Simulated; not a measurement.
**InH2F (SMILES [H][In]([H])[F]): wB97X/STO-3G**

Aim: the electronic atomisation energy of InH2F at wB97X/STO-3G, from 4 runs. 

The results are computed with an electronic-structure code.

58 further runs of the same task are left out: 2 that didn't finish, 56 set aside as unsound or not needed.

### Step 1. The structure to begin with

InH2F has 4 atoms, charge 0, and is taken as a singlet. SMILES: `[H][In]([H])[F]`. The shape comes from GFN2-xTB, which is rough for such elements, and wasn't checked as a minimum.

Bond lengths: In1–F4 1.946 Å, In1–H2 1.693 Å, In1–H3 1.691 Å. Angles: H2–In1–F4 114.4°, H3–In1–F4 114.5°, H2–In1–H3 131.1°.

### Step 2. A single-point energy at wB97X/STO-3G

File input.yaml:

```yaml
crystal:
  periodic: [false, false, false]
  atoms:
    - {symbol: In, position_ang: [0.069180, 0.117330, -0.000190]}
    - {symbol: H, position_ang: [1.751200, -0.073770, 0.013580]}
    - {symbol: H, position_ang: [-0.891440, 1.509340, -0.018860]}
    - {symbol: F, position_ang: [-0.928940, -1.552910, 0.005460]}
basis:
  gaussian: {orbitals: STO-3G}
hamiltonian: {xc: {name: wB97X}}
accuracy: high
```

On the command line:

```
$ dft run input.yaml --threads 1 --pin off --max-ram 2610MiB --events-out events.jsonl --progress --plain --runs-dir runs
```

The log of the run:

```text
Warning: RAYON_NUM_THREADS=1 ignored (pool sized by the plan → 1); use --threads N
Functional definition: wB97X
  name "wB97X"
  parameter omega = 0.3/bohr
  parameter cx = 0.157706
  parameter cx1 = 0.726479
  parameter cx2 = 1.04760
  parameter cx3 = -5.70635
  parameter cx4 = 13.2794
  parameter css1 = -4.33879
  parameter css2 = 18.2308
  parameter css3 = -31.7430
  parameter css4 = 17.2901
  parameter cos1 = 2.37031
  parameter cos2 = -11.3995
  parameter cos3 = 6.58405
  parameter cos4 = -3.78132
  exchange = spin_sum(e_x_unif_sr(omega)*poly(b97_u_x, 1 - cx, cx1, cx2, cx3, cx4)) + cx*exact_x_sr(omega)
      + exact_x_lr(omega)
  correlation = spin_sum(e_c_pw_same_spin*poly(b97_u_same, 1, css1, css2, css3, css4))
      + integral(e_c_pw_opposite_spin*poly(b97_u_opposite, 1, cos1, cos2, cos3, cos4))
623 factors; integrals over basis functions are off by at most 4.0e-9 eV
136 factors; integrals over basis functions are off by at most 5.9e-10 eV
mean field evaluation 1: about -157404.2765 eV, gradient 1.9e1 eV
mean field evaluation 2: about -157404.2505 eV, gradient 2.6e1 eV
mean field evaluation 4: about -157406.5778 eV, gradient 2.8e-1 eV
mean field evaluation 8: about -157406.4889 eV, gradient 4.3e-3 eV
mean field evaluation 16: about -157406.4889 eV, gradient 3.1e-7 eV
mean field -157406.48893192 eV, -5784.5817742977 hartree, gradient 7.5e-8 eV, S^2 0.000000; 0 other end points of the search recorded, 0 dependent functions left out
reference -157406.48893037 eV, -5784.5817742408 hartree; 30, 30 occupied and 4, 4 virtual orbitals, 623 factors
Total energy: -157406.48893037 eV, -5784.5817742408 hartree
```

Wall time 6 s (1 thread of Arm Neoverse V2, shared host); peak memory 0.25 GiB.

### Step 3. The F atom at the same level

File molecule.yaml:

```yaml
crystal:
  periodic: [false, false, false]
  atoms:
    - {symbol: F, position_ang: [0.000000, 0.000000, 0.000000]}
basis:
  gaussian:
    orbitals: STO-3G
magnetization:
  spin_polarized: true
  initial_magnetization: 1
hamiltonian:
  xc: {name: wB97X}
accuracy: high
```

Run the same way, it converges to -98.27280 Eh (log not shown).

### Step 4. The H atom at the same level

File job.yaml:

```yaml
basis:
  gaussian: {orbitals: STO-3G}
crystal:
  periodic: [false, false, false]
  atoms:
    - {symbol: H, position_ang: [0.000000, 0.000000, 0.000000]}
total_charge: 0
magnetization: {spin_polarized: true, initial_magnetization: 1}
hamiltonian: {xc: {name: wB97X}}
accuracy: high
```

Run the same way, it converges to -0.46692 Eh (log not shown).

### Step 5. The In atom

File in.yaml:

```yaml
crystal:
  periodic: [false, false, false]
  atoms:
    - {symbol: In, position_ang: [0.000000, 0.000000, 0.000000]}
basis:
  gaussian: {orbitals: STO-3G}
hamiltonian: {xc: {name: wB97X}}
accuracy: high
magnetization: {spin_polarized: true, initial_magnetization: 1}
```

Run the same way, it converges to -5684.87055 Eh (log not shown).

### Step 6. Outcome

At wB97X/STO-3G:

| quantity | value |
| --- | --- |
| molecule: total energy | -5784.58177 Eh |
| F atom: total energy | -98.27280 Eh |
| F atom: ⟨S²⟩ | 0.750 |
| H atom: total energy | -0.46692 Eh |
| H atom: ⟨S²⟩ | 0.750 |
| In atom: total energy | -5684.87055 Eh |
| In atom: ⟨S²⟩ | 0.750 |
| electronic atomisation energy | 13.730 eV |

**Reading.** Taking the molecule apart into free atoms costs 13.73 eV (1325 kJ/mol), before zero-point energy and without spin-orbit coupling. In a minimal basis such a difference can be off by several eV, whatever the method. Relativity is left out (molecule) although the molecule holds a heavy atom. Relativity is left out (In atom) although the molecule holds a heavy atom.
